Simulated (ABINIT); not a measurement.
## BIr: relaxation of cell and atoms with PBE

The system is BIr.

```
B Ir
1.0
     2.73593    0.00000    0.00000
     0.00000    2.73593    0.00000
     0.00000    0.00000    2.73593
B Ir
1 1
Direct
  0.50000 0.50000 0.50000
  0.00000 0.00000 0.00000
```

The cell was built by a generator and needn't be a form met in nature.

```yaml
Program: ABINIT 10.8.3 (patched build)
Task: relaxation of cell and atoms
Functional: PBE
Potentials_or_basis: JTH PAW PBE v2.0
Cutoff: 435 eV
k_mesh: 10 × 10 × 10
Occupations: fermi-dirac, width 0.05 eV
Spin: no spin polarisation
Cell_freedom_optcell: 2
Cutoff_smearing_ecutsm_Ha: 0.5
Optimiser_ionmov: 22
Force_stop_Ha/bohr: 0.0005
Fine-grid_cutoff: 870.764 eV
```

```json
{
  "Relaxed volume": "10.24 Å³/atom",
  "Relaxed cell": "a = 2.736 Å, b = 2.736 Å, c = 2.736 Å, α = 90.00°, β = 90.00°, γ = 90.00°",
  "Space group after relaxing (to 0.05 Å)": "Pm-3m (No. 221)",
  "Energy gained by relaxing": "0.0 meV/atom",
  "Ionic steps": "2",
  "Pressure after relaxing": "0.0 GPa",
  "Band gap on the k mesh": "none (metal or under the smearing width)",
  "Valence electrons inside the program's atomic spheres": "B 1.55; Ir 13.79"
}
```

Final structure:
```
CELL_PARAMETERS angstrom
2.73634 0.00000 0.00000
0.00000 2.73634 0.00000
0.00000 0.00000 2.73634
ATOMIC_POSITIONS crystal
B 0.50000 0.50000 0.50000
Ir 0.00000 0.00000 0.00000
```

Levels at points of the mesh, in eV from the Fermi level:
| k point | band 5 | band 6 | band 7 | band 8 | band 9 | band 10 | band 11 | band 12 | band 13 |
| --- | --- | --- | --- | --- | --- | --- | --- | --- | --- |
| (0.00, 0.00, 0.00) | -6.84 | -6.84 | -1.15 | -1.15 | -1.15 | 1.53 | 1.53 | 1.53 | 5.21 |
| (0.50, 0.00, 0.00) | -9.07 | -6.04 | -4.58 | -4.58 | -0.85 | 1.11 | 5.24 | 7.15 | 7.15 |
| (0.50, 0.50, 0.00) | -6.13 | -4.51 | -4.51 | -3.08 | -3.08 | 0.74 | 3.64 | 3.93 | 5.27 |
| (0.50, 0.50, 0.50) | -8.66 | -8.66 | -3.06 | 0.90 | 0.90 | 5.22 | 5.23 | 5.23 | 5.23 |

Wall time 10 s on 1 thread of AMD EPYC 9R45 96-Core Processor (Zen 5) (shared host), peak memory 0.11 GiB.

The run has no spin-orbit coupling, so splittings on Ir are missing.
